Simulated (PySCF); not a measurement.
# C3H9NSi: runs on many settings, part 2 of 2

PySCF 2.14.0. Atoms count from 0. The steps go on from the part before.

### Step 5. Spin-spin couplings: LC-wPBE/STO-3G

The job: settings as JSON, then the geometry in Å.

```
{"job": {"kind": "j", "xc": "LC-wPBE", "basis": "STO-3G", "scf": {"level_shift": 0.1, "aux": "def2-universal-jkfit"}}, "charge": 0, "multiplicity": 1}
C      2.631193     0.287657     0.040053
C      1.381921    -0.091959     0.757312
N      0.312382    -0.321726     0.152682
Si    -1.272494    -0.792790     0.621021
C     -2.421501     0.538287    -0.086818
H      3.388993    -0.478119     0.202924
H      2.440543     0.389452    -1.024149
H      3.017396     1.223959     0.439563
H      1.482306    -0.156080     1.850938
H     -1.526636    -0.945929     2.064069
H     -1.447749    -2.079874    -0.054832
H     -2.290842     0.631738    -1.160205
H     -2.236652     1.513380     0.354634
H     -3.459537     0.281530     0.100666
```

Level: LC-wPBE/STO-3G indirect spin-spin coupling, non-relativistic, gas phase.

The log of the run:

```text
final grid: 104896 points
cycle   1  E = -458.1642060671  dE =  4.471e-01  |g| = 5.447e-01  |ddm| = 4.445e+00
cycle   2  E = -458.2116827726  dE = -4.748e-02  |g| = 4.796e-01  |ddm| = 1.155e+00
cycle   3  E = -458.2676588918  dE = -5.598e-02  |g| = 7.380e-02  |ddm| = 4.467e-01
cycle   4  E = -458.2692415957  dE = -1.583e-03  |g| = 1.351e-02  |ddm| = 9.999e-02
cycle   5  E = -458.2693105331  dE = -6.894e-05  |g| = 1.970e-03  |ddm| = 2.366e-02
cycle   6  E = -458.2693132814  dE = -2.748e-06  |g| = 5.527e-04  |ddm| = 5.210e-03
cycle   7  E = -458.2693135005  dE = -2.192e-07  |g| = 1.381e-04  |ddm| = 1.480e-03
cycle   8  E = -458.2693135145  dE = -1.394e-08  |g| = 2.647e-05  |ddm| = 3.934e-04
cycle   9  E = -458.2693135151  dE = -5.768e-10  |g| = 4.571e-06  |ddm| = 8.763e-05
level shift removed, Fock matrix diagonalised once more
converged SCF energy = -458.2693135151

Indirect spin-spin couplings (Hz)
  i      j    bonds     total        FC       PSO       DSO        SD
  0 C    1 C    1     35.494    36.328    -1.039     0.205         -
  0 C    2 N    2     -3.127    -3.486     0.339     0.014     0.006
  0 C    3 Si   3     -4.588    -4.506    -0.037     0.054    -0.098
  0 C    4 C    4     -0.410    -0.376     0.002    -0.036         -
  0 C    5 H    1    103.118   102.422    -0.007     0.703         -
  0 C    6 H    1    106.808   106.138    -0.051     0.721         -
  0 C    7 H    1    103.646   102.962    -0.017     0.702         -
  0 C    8 H    2      5.382     5.781    -0.118    -0.281         -
  0 C    9 H    4      0.863     1.080     0.017    -0.233         -
  0 C   10 H    4     -1.305    -1.103     0.002    -0.205         -
  1 C    2 N    1     -7.609   -10.351     5.019    -0.114    -2.163
  1 C    3 Si   2      2.540     2.474     0.049     0.057    -0.040
  1 C    4 C    3      2.073     2.131     0.001    -0.060         -
  1 C    5 H    2     -8.713    -8.660     0.055    -0.108         -
  1 C    6 H    2     -6.561    -6.223    -0.182    -0.156         -
  1 C    7 H    2     -8.044    -7.959     0.030    -0.116         -
  1 C    8 H    1    123.848   123.193    -0.472     1.126         -
  1 C    9 H    3     -0.691    -0.411    -0.184    -0.096         -
  1 C   10 H    3      5.927     6.315    -0.040    -0.349         -
  1 C   11 H    4     -0.457    -0.238     0.004    -0.223         -
  1 C   12 H    4     -0.417    -0.310    -0.022    -0.085         -
  2 N    3 Si   1      0.574     2.192    -1.926     0.049     0.259
  2 N    4 C    2     -1.823    -1.848    -0.011    -0.002     0.039
  2 N    5 H    3     -2.032    -2.432     0.223     0.139     0.038
  2 N    6 H    3     -0.159    -0.321     0.201    -0.040     0.002
  2 N    7 H    3     -2.098    -2.530     0.238     0.153     0.041
  2 N    8 H    2      3.466     1.700     1.609     0.174    -0.016
  2 N    9 H    2      2.755     2.496     0.126     0.131     0.003
  2 N   10 H    2     -4.331    -4.433     0.079     0.026    -0.004
  2 N   11 H    3      0.041     0.116    -0.036    -0.035    -0.003
  2 N   12 H    3      0.188     0.213    -0.048    -0.017     0.041
  2 N   13 H    3     -1.510    -1.651    -0.011     0.158    -0.006
  3 Si   4 C    1    -46.935   -47.023     1.620    -0.072    -1.459
  3 Si   5 H    4      1.479     1.308     0.016     0.189    -0.035
  3 Si   6 H    4      0.676     0.578    -0.016     0.155    -0.042
  3 Si   7 H    4      1.058     0.891     0.011     0.198    -0.042
  3 Si   8 H    3     -4.297    -4.410     0.125     0.065    -0.077
  3 Si   9 H    1   -172.840  -173.457     1.071    -0.301    -0.153
  3 Si  10 H    1   -188.837  -189.306     0.909    -0.311    -0.130
  3 Si  11 H    2      7.115     6.885     0.114     0.123    -0.007
  3 Si  12 H    2      6.738     6.513     0.131     0.131    -0.036
  3 Si  13 H    2      5.217     5.038     0.095     0.124    -0.041
  4 C    5 H    5      0.496     0.664     0.040    -0.207         -
  4 C    7 H    5      0.624     0.720     0.022    -0.117         -
  4 C    8 H    4     -0.903    -0.724     0.030    -0.209         -
  4 C    9 H    2      5.909     6.106     0.040    -0.237         -
  4 C   10 H    2      0.267     0.488     0.051    -0.272         -
  4 C   11 H    1    103.260   102.615    -0.058     0.704         -
  4 C   12 H    1    103.719   103.070    -0.056     0.705         -
  4 C   13 H    1    101.124   100.478    -0.047     0.692         -
  5 H    6 H    2    -14.848   -12.802     0.645    -2.691         -
  5 H    7 H    2    -17.980   -16.042     0.657    -2.595         -
  5 H    8 H    3      0.975     1.540     0.126    -0.691         -
  5 H    9 H    5     -0.980    -0.348     0.102    -0.734         -
  5 H   10 H    5      2.187     2.679     0.052    -0.543         -
  5 H   11 H    6     -0.614    -0.060     0.108    -0.662         -
  5 H   12 H    6     -0.687    -0.088     0.132    -0.730         -
  5 H   13 H    6     -0.805    -0.053     0.146    -0.899         -
  6 H    7 H    2    -14.377   -12.291     0.649    -2.734         -
  6 H    8 H    3      7.159     9.532     0.520    -2.893         -
  6 H    9 H    5     -1.110    -0.165     0.141    -1.085         -
  6 H   10 H    5     -0.172     0.255     0.032    -0.459         -
  6 H   12 H    6     -0.164    -0.014     0.011    -0.162         -
  6 H   13 H    6     -0.612    -0.004     0.109    -0.717         -
  7 H    8 H    3      1.110     1.545     0.076    -0.512         -
  7 H    9 H    5     -0.767    -0.149     0.102    -0.719         -
  7 H   10 H    5      0.756     1.695     0.149    -1.087         -
  7 H   11 H    6     -0.430    -0.079     0.051    -0.402         -
  7 H   12 H    6     -0.208    -0.107    -0.001    -0.100         -
  7 H   13 H    6     -0.559     0.091     0.120    -0.769         -
  8 H    9 H    4      5.152     4.644    -0.219     0.726         -
  8 H   10 H    4     -3.546    -2.440     0.055    -1.162         -
  8 H   11 H    5     -0.893     0.050     0.139    -1.081         -
  8 H   13 H    5     -0.916    -0.014     0.124    -1.026         -
  9 H   10 H    2     15.063    16.923     0.062    -1.923         -
  9 H   11 H    3      5.804     7.889     0.286    -2.372         -
  9 H   12 H    3     -0.865    -0.382     0.042    -0.525         -
  9 H   13 H    3     -0.833    -0.464     0.029    -0.398         -
 10 H   11 H    3      0.435     0.826     0.039    -0.430         -
 10 H   12 H    3      6.505     8.613     0.293    -2.401         -
 10 H   13 H    3     -0.238     0.331     0.066    -0.635         -
 11 H   12 H    2    -15.022   -13.209     0.653    -2.467         -
 11 H   13 H    2    -15.114   -13.248     0.670    -2.536         -
 12 H   13 H    2    -15.131   -13.273     0.670    -2.528         -
```

It took 20 s on 1 thread, shared host.

The basis is not made for couplings: without tight functions at the nuclei these values are rough.

A choice of the couplings up to four bonds, sorted by the number of bonds, with means over like pairs; isotopes 13C, 1H, 15N, 29Si:

| pair | bonds | J (Hz) | Fermi contact (Hz) | dihedral (°) |
| --- | --- | --- | --- | --- |
| Si3–H9 | 1 | -180.8 | -181.4 | – |
| C1–H8 | 1 | 123.8 | 123.2 | – |
| C0–H5 | 1 | 104.5 | 103.8 | – |
| C4–H11 | 1 | 102.7 | 102.1 | – |
| Si3–C4 | 1 | -46.9 | -47.0 | – |
| C0–C1 | 1 | 35.5 | 36.3 | – |
| C1–N2 | 1 | -7.6 | -10.4 | – |
| H5–H6 | 2 | -15.7 | -13.7 | – |
| H11–H12 | 2 | -15.1 | -13.2 | – |
| H9–H10 | 2 | 15.1 | 16.9 | – |
| C1–H5 | 2 | -7.8 | -7.6 | – |
| Si3–H11 | 2 | 6.4 | 6.1 | – |
| C0–H8 | 2 | 5.4 | 5.8 | – |
| N2–H8 | 2 | 3.5 | 1.7 | – |
| C0–N2 | 2 | -3.1 | -3.5 | – |
| C4–H9 | 2 | 3.1 | 3.3 | – |
| C0–Si3 | 3 | -4.6 | -4.5 | 179 |
| Si3–H8 | 3 | -4.3 | -4.4 | -1 |
| H5–H8 | 3 | 3.1 | 4.2 | – |
| C1–H9 | 3 | 2.6 | 3.0 | – |
| C1–C4 | 3 | 2.1 | 2.1 | 124 |
| H9–H11 | 3 | 1.8 | 2.8 | – |
| N2–H5 | 3 | -1.4 | -1.8 | – |
| Si3–H5 | 4 | 1.1 | 0.9 | – |

The spin-dipole term was solved for some atoms only; pairs without it lack that part.

Quadrupole couplings from the field gradients of the same density:

| atom | isotope | eQq/h (MHz) | η |
| --- | --- | --- | --- |
| N2 | 14N | -6.169 | 0.17 |

Shifts (B3LYP/pcSseg-1, unscaled) and these couplings together give the proton spectrum at 400 MHz below.

¹H NMR δ 8.81 (q, J = 3.1 Hz, 1H), 4.93 (q, J = 1.8 Hz, 2H), 2.14 (d, J = 3.1 Hz, 3H), 0.29 (t, J = 1.8 Hz, 3H). The letters are first-order; like nuclei with unlike couplings give more lines.

### Step 6. Shielding tensors: OLYP/pcSseg-0 in dichloromethane

Same as in step 5 but for these lines:

```diff
@@ -1,2 +1,2 @@
-{"job": {"kind": "j", "xc": "LC-wPBE", "basis": "STO-3G", "scf": {"level_shift": 0.1, "aux": "def2-universal-jkfit"}}, "charge": 0, "multiplicity": 1}
+{"job": {"kind": "nmr", "xc": "OLYP", "basis": "pcSseg-0", "solvent": "dichloromethane", "pop": false}, "charge": 0, "multiplicity": 1}
 C      2.631193     0.287657     0.040053
```

With the program's defaults for keys left out, this is: GIAO OLYP/pcSseg-0 NMR shielding, non-relativistic, IEF-PCM dichloromethane.

The log of the run:

```text
coarse grid: 11528 points
cycle   1  E = -463.0492338093  dE =  1.988e-01  |g| = 5.793e-01  |ddm| = 3.652e+00
cycle   2  E = -462.8245508321  dE =  2.247e-01  |g| = 1.101e+00  |ddm| = 2.535e+00
cycle   3  E = -463.1208711543  dE = -2.963e-01  |g| = 2.420e-01  |ddm| = 1.884e+00
cycle   4  E = -463.1351412954  dE = -1.427e-02  |g| = 3.048e-02  |ddm| = 2.774e-01
cycle   5  E = -463.1353676083  dE = -2.263e-04  |g| = 8.924e-03  |ddm| = 4.504e-02
cycle   6  E = -463.1353876284  dE = -2.002e-05  |g| = 3.389e-03  |ddm| = 1.663e-02
cycle   7  E = -463.1353908036  dE = -3.175e-06  |g| = 4.941e-04  |ddm| = 4.946e-03
final grid: 104896 points
cycle   8  E = -463.1596234364  dE = -2.611e-05  |g| = 5.199e-03  |ddm| = 2.609e-02
cycle   9  E = -463.1596111047  dE =  1.233e-05  |g| = 8.795e-03  |ddm| = 1.393e-02
cycle  10  E = -463.1596282623  dE = -1.716e-05  |g| = 2.408e-03  |ddm| = 1.076e-02
cycle  11  E = -463.1596296221  dE = -1.360e-06  |g| = 4.582e-04  |ddm| = 3.495e-03
cycle  12  E = -463.1596296732  dE = -5.108e-08  |g| = 7.183e-05  |ddm| = 5.565e-04
cycle  13  E = -463.1596296748  dE = -1.618e-09  |g| = 1.802e-05  |ddm| = 1.314e-04
cycle  14  E = -463.1596296749  dE = -8.833e-11  |g| = 3.238e-06  |ddm| = 2.887e-05
converged SCF energy = -463.1596296749

GIAO shielding tensors (ppm)
atom      isotropic    diamagn.    paramagn.     s11        s22        s33       span
  0 C      154.388     251.649     -97.262    134.802    138.294    190.068     55.267
  1 C       14.583     252.647    -238.064    -72.086    -12.613    128.449    200.534
  2 N      -94.260     339.990    -434.250   -433.962   -110.639    261.820    695.782
  3 Si     389.763     880.425    -490.662    336.600    378.760    453.928    117.328
  4 C      193.453     258.343     -64.890    185.895    194.044    200.421     14.526
  5 H       30.651      29.098       1.553     28.213     28.892     34.847      6.634
  6 H       31.316      29.697       1.619     28.593     30.356     35.000      6.407
  7 H       30.674      29.373       1.302     28.384     29.022     34.617      6.233
  8 H       24.458      29.731      -5.273     23.511     24.228     25.636      2.125
  9 H       27.963      29.574      -1.611     24.510     25.822     33.557      9.048
 10 H       28.024      30.004      -1.980     24.289     26.570     33.212      8.923
 11 H       32.665      31.886       0.779     28.716     30.212     39.066     10.351
 12 H       33.052      31.971       1.080     29.304     30.750     39.101      9.798
 13 H       33.299      31.197       2.102     29.218     29.906     40.773     11.554
```

It took 12 s on 1 thread, shared host.

In short: σ C1 14.6, C0 154.4, C4 193.5, N2 -94.3, H8 24.46, H9 27.99 ppm (means over like atoms).

### Step 7. Side by side: NMR shifts

Isotropic shieldings (ppm) of some atoms, chosen among heavy atoms and hydrogens apart, means over like atoms, with basis size and wall time:

| run | C1 | C0 | C4 | H8 | H11 | N2 | Si3 | functions | time |
| --- | --- | --- | --- | --- | --- | --- | --- | --- | --- |
| B3LYP/pcSseg-1 | 6.0 | 148.0 | 184.7 | 23.02 | 31.54 | -123.5 | 377.0 | 137 | 35 s |
| PBE0/pcseg-1 | 20.6 | 163.1 | 198.9 | 23.08 | 31.48 | -95.5 | 379.2 | 119 | 29 s |
| BHandHLYP/aug-pcSseg-1 in acetone | 0.8 | 153.1 | 189.7 | 22.81 | 31.54 | -98.3 | 392.2 | 218 | 62 s |
| OLYP/pcSseg-0 in dichloromethane | 14.6 | 154.4 | 193.5 | 24.46 | 33.01 | -94.3 | 389.8 | 67 | 12 s |

### Step 8. What came out

What follows sums up all 2 parts.

| quantity | value |
| --- | --- |
| ¹³C shifts against TMS (B3LYP/pcSseg-1) | 176.0, 33.9, -2.8 ppm |
| ¹H shifts against TMS (B3LYP/pcSseg-1, means over atoms taken as alike) | 8.81, 4.93, 2.14, 0.29 ppm |
| ¹⁵N shifts against NH3 (B3LYP/pcSseg-1) | 389.3 ppm |
| ²⁹Si shifts against TMS (B3LYP/pcSseg-1) | -42.5 ppm |
| largest coupling of the table (LC-wPBE/STO-3G) | ¹J(Si,H) Si3–H9, -180.8 Hz |
| range of the shielding of N2 | -123.5 to -94.3 ppm |
| property runs in this session | 5, of which 0 failed and 1 gave unsound results |

Single values in the summary come from the first run of each kind that ended normally (B3LYP/pcSseg-1; LC-wPBE/STO-3G), which need not be the best level. A minimal basis gives no usable values, so read them as a test of settings alone. At B3LYP/pcSseg-1: Shielding is most anisotropic at N2 (span 696 ppm, paramagnetic term -456 ppm). Of the pairs tabulated at LC-wPBE/STO-3G, Si3–H9 (mean over like pairs) couples most strongly (-180.8 Hz; Fermi contact -181.4 Hz). Couplings across rotatable bonds belong to this one conformer; where others are populated, the observed values are averages. In ppm, N2 moves most: its shielding spreads over 29.2 ppm, from -123.5 (B3LYP/pcSseg-1) to -94.3 (OLYP/pcSseg-0 in dichloromethane). Couplings from bases without tight functions are rough.
